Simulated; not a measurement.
# Ga2W: candidate structures, part 3 of 4

Which of 2 starting structures gives the lowest energy for Ga2W? Each is relaxed alike.

DFT PBE, scalar-relativistic, plane waves, PAW. Earlier steps stand in the parts before.

## 5. Quick check of gap, pressure and forces (candidate B)

Contents of input.yaml:

```yaml
crystal:
  lattice:
    - [4.172307467, 0.0, 0.0]
    - [-2.0861537334, 3.6133242588, 0.0]
    - [0.0, 0.0, 3.2939272787]
  atoms:
    - { symbol: Ga, position: [0.3333333333, 0.6666666667, 0.5] }
    - { symbol: Ga, position: [0.6666666667, 0.3333333333, 0.5] }
    - { symbol: W, position: [0.0, 0.0, 0.0] }
basis:
  ecutwfc: 420
kpoints:
  mp_grid: { grid: [6, 6, 6] }
hamiltonian:
  xc: pbe
scf:
  occupations: { method: gaussian, width: 0.1 }
  lower_state_search: "off"
output:
  forces: true
  stress: true
  eigenvalues: true
```

Started as:

```console
> dft run input.yaml --threads 1 --pin off --max-ram 2560MiB --backend cpu --events-out ev --progress --plain --runs-dir out
```

Standard output, shortened:

```text
[...]
SCF converged after 7 iterations
Free energy (F): -17948.826537 eV
[...]
E sigma→0 (E₀):  -17948.821201 eV
Entropy (-TS):   -0.010674 eV (-3.558 meV/atom)
Fermi energy:    15.065705 eV
[...]
--- Forces (eV/Å), atoms counted from 1 ---
  atom   1  Ga     0.00000000     0.00000000     0.00000000
  atom   2  Ga    -0.00000000    -0.00000000     0.00000000
  atom   3  W     -0.00000000     0.00000000     0.00000000
[...]
--- Stress (GPa, compression-positive) ---
       -0.708156       0.000000       0.000000
        0.000000      -0.708156       0.000000
        0.000000       0.000000     -20.799013
  P = ⅓ Tr σ = -7.4051 GPa (-74.051 kbar)
--- Band table (eV; the first three rows and the last of 28) ---
[... band rows left out ...]
[...]
```

It took 2.7 s on 1 thread of Arm Neoverse V1, shared host; peak memory 0.33 GiB.

Read-out: pressure -7.4 GPa, largest force 0.00 eV/Å, gap on this mesh none (metal). With stress or forces this large, a rough relaxation on a coarse mesh goes ahead of the careful one.

## 6. A loose first relaxation (candidate B)

input.yaml, as its differences from that of step 5:

```diff
@@ -22 +22,6 @@
   eigenvalues: true
+relax:
+  adjacent_minimum: "off"
+  f_tol: 0.04
+  max_steps: 70
+  cell: { stress_tol: 0.4 }
```

Started as:

```console
> dft run input.yaml --threads 1 --pin off --max-ram 2560MiB --backend cpu --events-out ev --progress --plain --runs-dir out
```

Standard output:

```text
Warning: RAYON_NUM_THREADS=1 ignored (pool sized by the plan → 1); use --threads N
[... 9 set-up lines as earlier in the session ...]
Crystal: 3 atoms, lattice volume = 49.659 Å³
Basis set: ecut = 420 eV, 953 PW (Γ), exchange–correlation on 60×60×48 points (8 copies of the dense FFT grid, shifted against one another)
Bands: 24, of which v1, the nominal top of the filled ones, is band 20 counted from 1 (19 counted from 0)
[... 1 set-up line as earlier in the session ...]
Space group: P6/mmm (ITA 191), of the structure as read, at distance tolerance 3.7e-5 Å
k-points: 28 of 216
[... 8 set-up lines as earlier in the session ...]
SCF iter   1: F=—  HF=-17948.847749 eV  |F-HF|=—  |Δ(HF+E_count)|=         —  Δρ=1.14e-2  dr2=1.12e-1  ethr=1.77e-3  ⟨swp⟩=5.4  Hψ=2919  notcnv=0
preconditioner: auto → Resta (q_TF=auto, 2.632 Å⁻¹)  ε∞=6.2  [insulator: Δε(μ)=0.122 eV  Ē_g=13.020 eV  σ=0.100 eV  W_gap=0.61  n_scr=20 (ndim 8)  ℏωp=29.8 eV  f_vac=0.000  D(μ)=1.53/eV (n_scr^D=8)  ε∞_Penn≈6.2]
SCF iter   2: F=—  HF=-17948.827611 eV  |F-HF|=—  |Δ(HF+E_count)|=   2.01e-2  Δρ=3.43e-3  dr2=4.21e-3  ethr=2.81e-4  ⟨swp⟩=2.0  Hψ=1009  notcnv=0
SCF iter   3: F=—  HF=-17948.826785 eV  |F-HF|=—  |Δ(HF+E_count)|=   8.25e-4  Δρ=1.93e-3  dr2=1.47e-3  ethr=1.05e-5  ⟨swp⟩=2.0  Hψ=1108  notcnv=0
SCF iter   4: F=—  HF=-17948.826659 eV  |F-HF|=—  |Δ(HF+E_count)|=   1.26e-4  Δρ=8.50e-4  dr2=2.62e-4  ethr=3.68e-6  ⟨swp⟩=2.0  Hψ=1032  notcnv=0
SCF iter   5: F=—  HF=-17948.826548 eV  |F-HF|=—  |Δ(HF+E_count)|=   1.11e-4  Δρ=1.75e-4  dr2=1.41e-5  ethr=6.55e-7  ⟨swp⟩=2.0  Hψ=1095  notcnv=0
SCF iter   6: F=—  HF=-17948.826537 eV  |F-HF|=—  |Δ(HF+E_count)|=   1.08e-5  Δρ=1.97e-5  dr2=1.79e-7  ethr=3.52e-8  ⟨swp⟩=2.0  Hψ=1200  notcnv=0
SCF iter   7: F=-17948.826537 eV  HF=-17948.826537 eV  |F-HF|=1.02e-10  |Δ(HF+E_count)|=   9.85e-9  Δρ=3.17e-6  dr2=3.18e-9  ethr=2.50e-10  ⟨swp⟩=5.3  Hψ=2856  notcnv=0
SCF 1 converged in 7 iterations: F = -17948.826537 eV  dr2 = 3.18e-9
relax step   1: F+E_penalty+E_count = -17948.82653747 eV  Δ(F+E_penalty+E_count) = +0.000e0 eV  max|allowed force component| = 1.002e-16 eV/Å  Δτ_max = 0.0000 Å  P = -7.405 GPa  Ω = 49.659 Å³  (7 SCF iters, dr2 threshold 1.00e-7 eV, accepted)
Crystal: 3 atoms, lattice volume = 47.275 Å³
Basis set: ecut = 420 eV, 917 PW (Γ), exchange–correlation on 60×60×48 points (8 copies of the dense FFT grid, shifted against one another)
[... 2 set-up lines as earlier in the session ...]
iter 1 solved again at ethr=4.04e-5 eV; its pass at ethr=3.10e-3 eV (dr2=1.62e-2 eV) is discarded
SCF iter   1: F=—  HF=-17949.114154 eV  |F-HF|=—  |Δ(HF+E_count)|=         —  Δρ=4.54e-3  dr2=1.64e-2  ethr=4.04e-5  ⟨swp⟩=1.5  Hψ=4203  notcnv=0
preconditioner: auto → none  [metal: Δε(μ)=0.070 eV  Ē_g=13.363 eV  σ=0.100 eV  W_gap=0.36  n_scr=8 (ndim 8)  ℏωp=30.6 eV  f_vac=0.000  D(μ)=1.63/eV (n_scr^D=8)]
SCF iter   2: F=—  HF=-17949.110945 eV  |F-HF|=—  |Δ(HF+E_count)|=   3.21e-3  Δρ=1.87e-3  dr2=1.17e-3  ethr=4.04e-5  ⟨swp⟩=2.0  Hψ=769  notcnv=0
SCF iter   3: F=—  HF=-17949.110822 eV  |F-HF|=—  |Δ(HF+E_count)|=   1.23e-4  Δρ=4.25e-4  dr2=4.14e-5  ethr=2.92e-6  ⟨swp⟩=2.0  Hψ=1106  notcnv=0
SCF iter   4: F=—  HF=-17949.110793 eV  |F-HF|=—  |Δ(HF+E_count)|=   2.89e-5  Δρ=2.24e-4  dr2=1.12e-5  ethr=1.04e-7  ⟨swp⟩=2.2  Hψ=1235  notcnv=0
SCF iter   5: F=—  HF=-17949.110793 eV  |F-HF|=—  |Δ(HF+E_count)|=   2.98e-7  Δρ=4.66e-5  dr2=4.58e-7  ethr=2.80e-8  ⟨swp⟩=2.0  Hψ=1035  notcnv=0
SCF iter   6: F=-17949.110793 eV  HF=-17949.110793 eV  |F-HF|=6.77e-10  |Δ(HF+E_count)|=   1.04e-7  Δρ=5.73e-6  dr2=9.76e-9  ethr=7.50e-10  ⟨swp⟩=6.8  Hψ=3314  notcnv=0
SCF 2 converged in 6 iterations: F = -17949.110793 eV  dr2 = 9.76e-9
relax step   2: F+E_penalty+E_count = -17949.11079294 eV  Δ(F+E_penalty+E_count) = -2.843e-1 eV  max|allowed force component| = 1.388e-17 eV/Å  Δτ_max = 0.0000 Å  P = -2.390 GPa  Ω = 47.275 Å³  energy of the carried Pulay correction = +9.907e-4 eV  (6 SCF iters, dr2 threshold 3.00e-7 eV, accepted)
Crystal: 3 atoms, lattice volume = 46.136 Å³
Basis set: ecut = 420 eV, 903 PW (Γ), exchange–correlation on 60×60×48 points (8 copies of the dense FFT grid, shifted against one another)
iter 1 solved again at ethr=5.68e-5 eV; its pass at ethr=3.10e-3 eV (dr2=2.27e-2 eV) is discarded
SCF iter   1: F=—  HF=-17949.429730 eV  |F-HF|=—  |Δ(HF+E_count)|=         —  Δρ=9.37e-3  dr2=2.26e-2  ethr=5.68e-5  ⟨swp⟩=2.0  Hψ=4820  notcnv=0
preconditioner: auto → none  [metal: Δε(μ)=0.010 eV  Ē_g=13.491 eV  σ=0.100 eV  W_gap=0.06  n_scr=8 (ndim 8)  ℏωp=30.9 eV  f_vac=0.000  D(μ)=2.46/eV (n_scr^D=26)]
SCF iter   2: F=—  HF=-17949.426900 eV  |F-HF|=—  |Δ(HF+E_count)|=   2.83e-3  Δρ=4.17e-3  dr2=3.56e-3  ethr=5.66e-5  ⟨swp⟩=1.2  Hψ=679  notcnv=0
SCF iter   3: F=—  HF=-17949.426830 eV  |F-HF|=—  |Δ(HF+E_count)|=   6.96e-5  Δρ=5.18e-4  dr2=9.88e-5  ethr=8.89e-6  ⟨swp⟩=2.1  Hψ=923  notcnv=0
SCF iter   4: F=—  HF=-17949.426837 eV  |F-HF|=—  |Δ(HF+E_count)|=   6.72e-6  Δρ=1.84e-4  dr2=9.62e-6  ethr=2.47e-7  ⟨swp⟩=2.0  Hψ=1225  notcnv=0
SCF iter   5: F=—  HF=-17949.426835 eV  |F-HF|=—  |Δ(HF+E_count)|=   1.97e-6  Δρ=6.48e-5  dr2=2.53e-6  ethr=2.40e-8  ⟨swp⟩=3.0  Hψ=1466  notcnv=0
SCF iter   6: F=-17949.426834 eV  HF=-17949.426834 eV  |F-HF|=2.12e-8  |Δ(HF+E_count)|=   8.33e-7  Δρ=1.32e-5  dr2=6.10e-8  ethr=7.50e-10  ⟨swp⟩=6.4  Hψ=4190  notcnv=0
SCF 3 converged in 6 iterations: F = -17949.426834 eV  dr2 = 6.10e-8
relax step   3: F+E_penalty+E_count = -17949.42683415 eV  Δ(F+E_penalty+E_count) = -3.160e-1 eV  max|allowed force component| = 3.392e-17 eV/Å  Δτ_max = 0.0000 Å  P = +0.184 GPa  Ω = 46.136 Å³  energy of the carried Pulay correction = +1.473e-3 eV  (6 SCF iters, dr2 threshold 3.00e-7 eV, accepted)
Crystal: 3 atoms, lattice volume = 45.432 Å³
Basis set: ecut = 420 eV, 915 PW (Γ), exchange–correlation on 60×60×48 points (8 copies of the dense FFT grid, shifted against one another)
iter 1 solved again at ethr=2.65e-5 eV; its pass at ethr=3.10e-3 eV (dr2=1.06e-2 eV) is discarded
SCF iter   1: F=—  HF=-17949.770979 eV  |F-HF|=—  |Δ(HF+E_count)|=         —  Δρ=6.76e-3  dr2=1.06e-2  ethr=2.65e-5  ⟨swp⟩=2.4  Hψ=5073  notcnv=0
preconditioner: auto → none  [metal: Δε(μ)=0.017 eV  Ē_g=13.580 eV  σ=0.100 eV  W_gap=0.09  n_scr=8 (ndim 8)  ℏωp=31.2 eV  f_vac=0.000  D(μ)=2.10/eV (n_scr^D=20)]
SCF iter   2: F=—  HF=-17949.769557 eV  |F-HF|=—  |Δ(HF+E_count)|=   1.42e-3  Δρ=3.30e-3  dr2=2.08e-3  ethr=2.65e-5  ⟨swp⟩=1.4  Hψ=735  notcnv=0
SCF iter   3: F=—  HF=-17949.769652 eV  |F-HF|=—  |Δ(HF+E_count)|=   9.54e-5  Δρ=4.16e-4  dr2=4.65e-5  ethr=5.20e-6  ⟨swp⟩=2.1  Hψ=1176  notcnv=0
SCF iter   4: F=—  HF=-17949.769645 eV  |F-HF|=—  |Δ(HF+E_count)|=   7.88e-6  Δρ=2.41e-4  dr2=1.07e-5  ethr=1.16e-7  ⟨swp⟩=3.0  Hψ=1554  notcnv=0
SCF iter   5: F=—  HF=-17949.769639 eV  |F-HF|=—  |Δ(HF+E_count)|=   5.05e-6  Δρ=4.84e-5  dr2=8.04e-7  ethr=2.68e-8  ⟨swp⟩=3.8  Hψ=1619  notcnv=0
SCF iter   6: F=-17949.769639 eV  HF=-17949.769639 eV  |F-HF|=1.11e-8  |Δ(HF+E_count)|=   1.21e-8  Δρ=1.74e-5  dr2=5.55e-8  ethr=7.50e-10  ⟨swp⟩=7.9  Hψ=3669  notcnv=0
SCF 4 converged in 6 iterations: F = -17949.769639 eV  dr2 = 5.55e-8
relax step   4: F+E_penalty+E_count = -17949.76963949 eV  Δ(F+E_penalty+E_count) = -3.428e-1 eV  max|allowed force component| = 1.156e-18 eV/Å  Δτ_max = 0.0000 Å  P = +2.395 GPa  Ω = 45.432 Å³  energy of the carried Pulay correction = +1.770e-3 eV  (6 SCF iters, dr2 threshold 3.00e-7 eV, accepted)
Crystal: 3 atoms, lattice volume = 45.381 Å³
Basis set: ecut = 420 eV, 927 PW (Γ), exchange–correlation on 60×60×48 points (8 copies of the dense FFT grid, shifted against one another)
iter 1 solved again at ethr=5.85e-5 eV; its pass at ethr=3.10e-3 eV (dr2=2.34e-2 eV) is discarded
SCF iter   1: F=—  HF=-17950.031416 eV  |F-HF|=—  |Δ(HF+E_count)|=         —  Δρ=6.91e-3  dr2=2.34e-2  ethr=5.85e-5  ⟨swp⟩=2.9  Hψ=5518  notcnv=0
preconditioner: auto → none  [metal: Δε(μ)=0.064 eV  Ē_g=13.614 eV  σ=0.100 eV  W_gap=0.34  n_scr=8 (ndim 8)  ℏωp=31.2 eV  f_vac=0.000  D(μ)=1.53/eV (n_scr^D=8)]
SCF iter   2: F=—  HF=-17950.027112 eV  |F-HF|=—  |Δ(HF+E_count)|=   4.30e-3  Δρ=2.82e-3  dr2=2.13e-3  ethr=5.84e-5  ⟨swp⟩=2.6  Hψ=1037  notcnv=0
SCF iter   3: F=—  HF=-17950.026937 eV  |F-HF|=—  |Δ(HF+E_count)|=   1.75e-4  Δρ=7.09e-4  dr2=1.66e-4  ethr=5.34e-6  ⟨swp⟩=2.2  Hψ=1223  notcnv=0
SCF iter   4: F=—  HF=-17950.026887 eV  |F-HF|=—  |Δ(HF+E_count)|=   4.97e-5  Δρ=2.50e-4  dr2=9.66e-6  ethr=4.15e-7  ⟨swp⟩=3.4  Hψ=1617  notcnv=0
SCF iter   5: F=—  HF=-17950.026888 eV  |F-HF|=—  |Δ(HF+E_count)|=   1.25e-6  Δρ=4.98e-5  dr2=3.49e-7  ethr=2.42e-8  ⟨swp⟩=2.9  Hψ=1562  notcnv=0
SCF iter   6: F=-17950.026889 eV  HF=-17950.026889 eV  |F-HF|=4.66e-10  |Δ(HF+E_count)|=   2.38e-7  Δρ=5.07e-6  dr2=3.36e-9  ethr=7.50e-10  ⟨swp⟩=8.3  Hψ=3704  notcnv=0
SCF 5 converged in 6 iterations: F = -17950.026889 eV  dr2 = 3.36e-9
relax step   5: F+E_penalty+E_count = -17950.02688870 eV  Δ(F+E_penalty+E_count) = -2.572e-1 eV  max|allowed force component| = 7.710e-18 eV/Å  Δτ_max = 0.0000 Å  P = +3.519 GPa  Ω = 45.381 Å³  energy of the carried Pulay correction = +1.774e-3 eV  (6 SCF iters, dr2 threshold 3.00e-7 eV, accepted)
Crystal: 3 atoms, lattice volume = 46.535 Å³
iter 1 solved again at ethr=9.34e-6 eV; its pass at ethr=3.10e-3 eV (dr2=3.74e-3 eV) is discarded
SCF iter   1: F=—  HF=-17950.044100 eV  |F-HF|=—  |Δ(HF+E_count)|=         —  Δρ=2.79e-3  dr2=4.31e-3  ethr=9.34e-6  ⟨swp⟩=3.0  Hψ=5218  notcnv=0
preconditioner: auto → none  [metal: Δε(μ)=0.022 eV  Ē_g=13.439 eV  σ=0.100 eV  W_gap=0.12  n_scr=8 (ndim 8)  ℏωp=30.8 eV  f_vac=0.000  D(μ)=1.84/eV (n_scr^D=8)]
SCF iter   2: F=—  HF=-17950.043202 eV  |F-HF|=—  |Δ(HF+E_count)|=   8.98e-4  Δρ=8.59e-4  dr2=2.16e-4  ethr=9.34e-6  ⟨swp⟩=2.5  Hψ=975  notcnv=0
SCF iter   3: F=—  HF=-17950.043193 eV  |F-HF|=—  |Δ(HF+E_count)|=   9.47e-6  Δρ=2.69e-4  dr2=1.43e-5  ethr=5.40e-7  ⟨swp⟩=2.2  Hψ=1255  notcnv=0
SCF iter   4: F=—  HF=-17950.043193 eV  |F-HF|=—  |Δ(HF+E_count)|=   6.95e-7  Δρ=1.11e-4  dr2=1.78e-6  ethr=3.57e-8  ⟨swp⟩=3.2  Hψ=1572  notcnv=0
iter 5 did not close the SCF: its close was put off for the readings that it lacked (scf_convergence_deferred on its scf_iter line)
SCF iter   5: F=-17950.043194 eV  HF=-17950.043194 eV  |F-HF|=2.33e-9  |Δ(HF+E_count)|=   6.07e-7  Δρ=2.26e-5  dr2=8.85e-8  ethr=4.45e-9  ⟨swp⟩=2.9  Hψ=1596  notcnv=0
SCF iter   6: F=-17950.043194 eV  HF=-17950.043194 eV  |F-HF|=1.58e-9  |Δ(HF+E_count)|=   4.44e-8  Δρ=3.77e-6  dr2=1.80e-9  ethr=2.21e-10  ⟨swp⟩=5.8  Hψ=4085  notcnv=0
SCF 6 converged in 6 iterations: F = -17950.043194 eV  dr2 = 1.80e-9
relax step   6: F+E_penalty+E_count = -17950.04319386 eV  Δ(F+E_penalty+E_count) = -1.631e-2 eV  max|allowed force component| = 1.542e-18 eV/Å  Δτ_max = 0.0000 Å  P = -0.116 GPa  Ω = 46.535 Å³  energy of the carried Pulay correction = +1.256e-3 eV  (6 SCF iters, dr2 threshold 3.00e-7 eV, accepted)
Crystal: 3 atoms, lattice volume = 46.465 Å³
iter 1 solved again at ethr=4.31e-7 eV; its pass at ethr=3.10e-3 eV (dr2=1.72e-4 eV) is discarded
SCF iter   1: F=—  HF=-17950.044908 eV  |F-HF|=—  |Δ(HF+E_count)|=         —  Δρ=6.70e-4  dr2=1.82e-4  ethr=4.31e-7  ⟨swp⟩=3.7  Hψ=4340  notcnv=0
preconditioner: auto → none  [metal: Δε(μ)=0.063 eV  Ē_g=13.417 eV  σ=0.100 eV  W_gap=0.35  n_scr=8 (ndim 8)  ℏωp=30.8 eV  f_vac=0.000  D(μ)=1.78/eV (n_scr^D=8)]
SCF iter   2: F=—  HF=-17950.044863 eV  |F-HF|=—  |Δ(HF+E_count)|=   4.46e-5  Δρ=2.41e-4  dr2=1.39e-5  ethr=4.31e-7  ⟨swp⟩=2.3  Hψ=1067  notcnv=0
SCF iter   3: F=—  HF=-17950.044863 eV  |F-HF|=—  |Δ(HF+E_count)|=   6.11e-7  Δρ=6.99e-5  dr2=9.86e-7  ethr=3.49e-8  ⟨swp⟩=2.4  Hψ=1298  notcnv=0
iter 4 did not close the SCF: its close was put off for the readings that it lacked (scf_convergence_deferred on its scf_iter line)
SCF iter   4: F=-17950.044863 eV  HF=-17950.044863 eV  |F-HF|=3.92e-8  |Δ(HF+E_count)|=   1.30e-7  Δρ=2.24e-5  dr2=7.69e-8  ethr=2.47e-9  ⟨swp⟩=3.5  Hψ=1699  notcnv=0
iter 5 did not close the SCF: its close was put off for the readings that it lacked (scf_convergence_deferred on its scf_iter line)
SCF iter   5: F=-17950.044863 eV  HF=-17950.044863 eV  |F-HF|=5.24e-10  |Δ(HF+E_count)|=   4.39e-9  Δρ=4.79e-6  dr2=4.34e-9  ethr=1.92e-10  ⟨swp⟩=3.9  Hψ=1668  notcnv=0
SCF iter   6: F=-17950.044863 eV  HF=-17950.044863 eV  |F-HF|=4.37e-11  |Δ(HF+E_count)|=   1.69e-9  Δρ=8.66e-7  dr2=1.30e-10  ethr=1.09e-11  ⟨swp⟩=3.5  Hψ=3177  notcnv=0
SCF 7 converged in 6 iterations: F = -17950.044863 eV  dr2 = 1.30e-10
relax step   7: F+E_penalty+E_count = -17950.04486266 eV  Δ(F+E_penalty+E_count) = -1.669e-3 eV  max|allowed force component| = 1.985e-17 eV/Å  Δτ_max = 0.0000 Å  P = -0.023 GPa  Ω = 46.465 Å³  energy of the carried Pulay correction = +1.289e-3 eV  (6 SCF iters, dr2 threshold 3.00e-7 eV, accepted)
Basis set: ecut = 420 eV, 927 PW (Γ), exchange–correlation on 64×64×36 points (8 copies of the dense FFT grid, shifted against one another)
[... 1 set-up line as earlier in the session ...]
iter 1 solved again at ethr=9.38e-8 eV; its pass at ethr=3.10e-3 eV (dr2=3.75e-5 eV) is discarded
SCF iter   1: F=—  HF=-17950.043429 eV  |F-HF|=—  |Δ(HF+E_count)|=         —  Δρ=1.67e-3  dr2=3.36e-5  ethr=9.38e-8  ⟨swp⟩=2.7  Hψ=4336  notcnv=0
preconditioner: auto → none  [metal: Δε(μ)=0.059 eV  Ē_g=13.420 eV  σ=0.100 eV  W_gap=0.32  n_scr=8 (ndim 8)  ℏωp=30.8 eV  f_vac=0.000  D(μ)=1.79/eV (n_scr^D=8)]
SCF iter   2: F=—  HF=-17950.045250 eV  |F-HF|=—  |Δ(HF+E_count)|=   1.82e-3  Δρ=8.41e-4  dr2=1.09e-5  ethr=8.40e-8  ⟨swp⟩=2.0  Hψ=952  notcnv=0
SCF iter   3: F=—  HF=-17950.045833 eV  |F-HF|=—  |Δ(HF+E_count)|=   5.83e-4  Δρ=1.36e-4  dr2=1.29e-6  ethr=2.71e-8  ⟨swp⟩=2.0  Hψ=1028  notcnv=0
SCF iter   4: F=—  HF=-17950.045836 eV  |F-HF|=—  |Δ(HF+E_count)|=   2.48e-6  Δρ=1.14e-5  dr2=7.21e-9  ethr=3.22e-9  ⟨swp⟩=2.0  Hψ=1110  notcnv=0
iter 5 did not close the SCF: its close was put off for the readings that it lacked (scf_convergence_deferred on its scf_iter line)
SCF iter   5: F=-17950.045836 eV  HF=-17950.045836 eV  |F-HF|=5.84e-9  |Δ(HF+E_count)|=   8.73e-8  Δρ=3.18e-6  dr2=7.46e-10  ethr=1.80e-11  ⟨swp⟩=2.0  Hψ=1174  notcnv=0
SCF iter   6: F=-17950.045836 eV  HF=-17950.045836 eV  |F-HF|=7.28e-12  |Δ(HF+E_count)|=   5.92e-9  Δρ=3.10e-7  dr2=2.14e-11  ethr=1.87e-12  ⟨swp⟩=2.0  Hψ=2383  notcnv=0
SCF 8 converged in 6 iterations: F = -17950.045836 eV  dr2 = 2.14e-11
relax step   8: F+E_penalty+E_count = -17950.04583595 eV  Δ(F+E_penalty+E_count) = -9.733e-4 eV  max|allowed force component| = 1.744e-17 eV/Å  Δτ_max = 0.0000 Å  P = +0.023 GPa  Ω = 46.465 Å³  stress off target by 1.00e-1 GPa  SCF on the basis re-selected at this cell (its energy is not comparable with the rows above)  (6 SCF iters)
basis re-selected at this cell: Δ(F+E_penalty+E_count) = -9.733e-4 eV, ΔP = +0.046 GPa vs the last step (what re-selecting the basis moved, of the pressure what is left beyond the Pulay correction that the steps carried, after the strain that the cell walked since its last selection, with what the two solves' SCF thresholds leave and, on support functions, any second-order correction that the steps lacked; it is no measure of the basis error at this ecutwfc). The dense FFT grid was sized anew with the basis: this SCF ran on 32×32×18 points, the steps before it on 30×30×24, so part of this shift can come from that change (see relax.cell in the input reference). This SCF's stress stands 1.00e-1 GPa from its target on what of the cell is left free (relax.cell.stress_tol is 4.00e-1 GPa) and its largest allowed force component is 1.74e-17 eV/Å (relax.f_tol is 4.00e-2 eV/Å): within both
SCF converged after 6 iterations
Free energy (F): -17950.045836 eV
Harris-Foulkes:  -17950.045836 eV  (|F-HF|=7.28e-12)
Internal energy: -17950.036907 eV  (E = F + TS)
E sigma→0 (E₀):  -17950.041372 eV
Entropy (-TS):   -0.008929 eV (-2.976 meV/atom)
Fermi energy:    16.249104 eV
--- Per-component energies (eV) ---
  E_band       = -83.216765
  E_kinetic    = 682.928504
  E_local      = -3870.199557  (includes V_loc(G=0)·N_el)
  E_nonlocal   = 851.260186
  E_hartree    = 1778.333524
  E_xc         = -405.453210
  E_vxc        = -355.487681  (∫ρ·V_xc dr)
  E_paw        = -12540.811698  (= ΣΔE_a)
  E_vpaw       = -948.385039  (= ΣTr[D̂ρ^β])
  E_aug_tail   = -0.000304  (compensation charges beyond the density's cutoff)
  E_ewald      = -4446.094352
  E_smearing   = -0.008929  (= −TS)
  E_closure    = 0.000000  (closes the sum)
  Σ components = -17950.045836   (vs F -17950.045836, Δ=0.00e0)
--- Forces (eV/Å), atoms counted from 1 ---
  atom   1  Ga    -0.00000000     0.00000000    -0.00000000
  atom   2  Ga     0.00000000    -0.00000000     0.00000000
  atom   3  W     -0.00000000     0.00000000     0.00000000
  max |Σ_I F_I| component: 5.78e-19 eV/Å
--- Stress (GPa, compression-positive) ---
       -0.016137      -0.000000       0.000000
       -0.000000      -0.016137      -0.000000
        0.000000      -0.000000       0.100265
  P = ⅓ Tr σ = 0.0227 GPa (0.227 kbar)
--- Band table (eV; the first three rows and the last of 28) ---
  k-point 0: bands = ["-57.9017", "-22.1483", "-22.1483", "-21.6163", "0.6822", "0.8807", "1.0007", "1.0007", "1.1175", "1.1175", "1.1511", "1.1511", "1.2785", "1.2785", "4.0639", "11.6310", "11.6310", "12.0672", "13.1325", "16.8098", "16.8098", "18.8022", "18.8022", "20.9143"]
  k-point 1: bands = ["-57.8788", "-22.1129", "-22.1129", "-21.9346", "0.7923", "1.0029", "1.0029", "1.0239", "1.0773", "1.0773", "1.1190", "1.1190", "1.2311", "1.2311", "4.7314", "12.2351", "12.2351", "13.4259", "13.6497", "15.3294", "15.3294", "20.0054", "20.0911", "20.0911"]
  k-point 2: bands = ["-57.8325", "-22.5366", "-22.0412", "-22.0412", "0.9096", "0.9096", "0.9969", "1.0357", "1.0357", "1.1149", "1.1149", "1.1440", "1.1440", "1.3127", "6.6771", "13.5605", "13.5605", "13.6167", "13.9101", "13.9101", "15.2631", "19.1048", "19.3628", "19.3628"]
  k-point 27: bands = ["-57.8093", "-22.8209", "-22.0083", "-22.0083", "0.7915", "0.8579", "0.9627", "0.9627", "1.0176", "1.0176", "1.1192", "1.3652", "1.3652", "1.3723", "10.1378", "10.1378", "12.8412", "12.8412", "14.5341", "15.6509", "17.0403", "17.0403", "17.6171", "17.6171"]
--- Relaxed structure (7 steps of the walk, 7 accepted, 1 SCFs on fresh bases) ---
  F+E_penalty+E_count = -17950.04583595 eV   max|allowed force component| = 1.744e-17 eV/Å   (the final SCF, on the basis selected at the relaxed cell)
  cell:  # Å, volume = 46.4646 Å³
    - [4.505744250574756, -6.234897577729336e-11, 0.0]
    - [-2.252872125233382, 3.90208898398459, 0.0]
    - [0.0, 0.0, 2.642762403653848]
  atoms:
    - { symbol: Ga, position: [0.3333333333333333, 0.6666666666666667, 0.5000000000000001] }
    - { symbol: Ga, position: [0.6666666666666665, 0.3333333333333333, 0.5000000000000001] }
    - { symbol: W, position: [-7.536136419294003e-35, -5.070976803228691e-35, 0.0] }
```

It took 24 s on 1 thread of Arm Neoverse V1, shared host; peak memory 0.34 GiB.

The steps of the relaxation:

```
step  energy from step 1 (eV/cell)  largest force component (eV/Å)  pressure (GPa)  volume (Å³)
   1                        0.0000                          0.0000           -7.41        49.66
   2                       -0.2843                          0.0000           -2.39        47.28
   3                       -0.6003                          0.0000            0.18        46.14
   4                       -0.9431                          0.0000            2.40        45.43
   5                       -1.2004                          0.0000            3.52        45.38
   6                       -1.2167                          0.0000           -0.12        46.54
   7                       -1.2183                          0.0000           -0.02        46.46
   8                       -1.2193                          0.0000            0.02        46.46
```

Step 1 is the start. Step 8 repeats the geometry before it on a plane-wave basis chosen anew for that cell, so its energy need not be comparable with the rows above.

|  | before | after | change |
| --- | --- | --- | --- |
| a (Å) | 4.172 | 4.506 | +8.0 % |
| b (Å) | 4.172 | 4.506 | +8.0 % |
| c (Å) | 3.294 | 2.643 | -19.8 % |
| volume (Å³/atom) | 16.55 | 15.49 | -6.4 % |
| shortest distance (Å) | 2.409 | 2.601 | +8.0 % |
| space group (0.01 Å) | P6/mmm | P6/mmm | same |

The run keeps the 24 symmetry operations of the start, so it could not have lowered the symmetry.

(Part 3 of 4 ends here.)
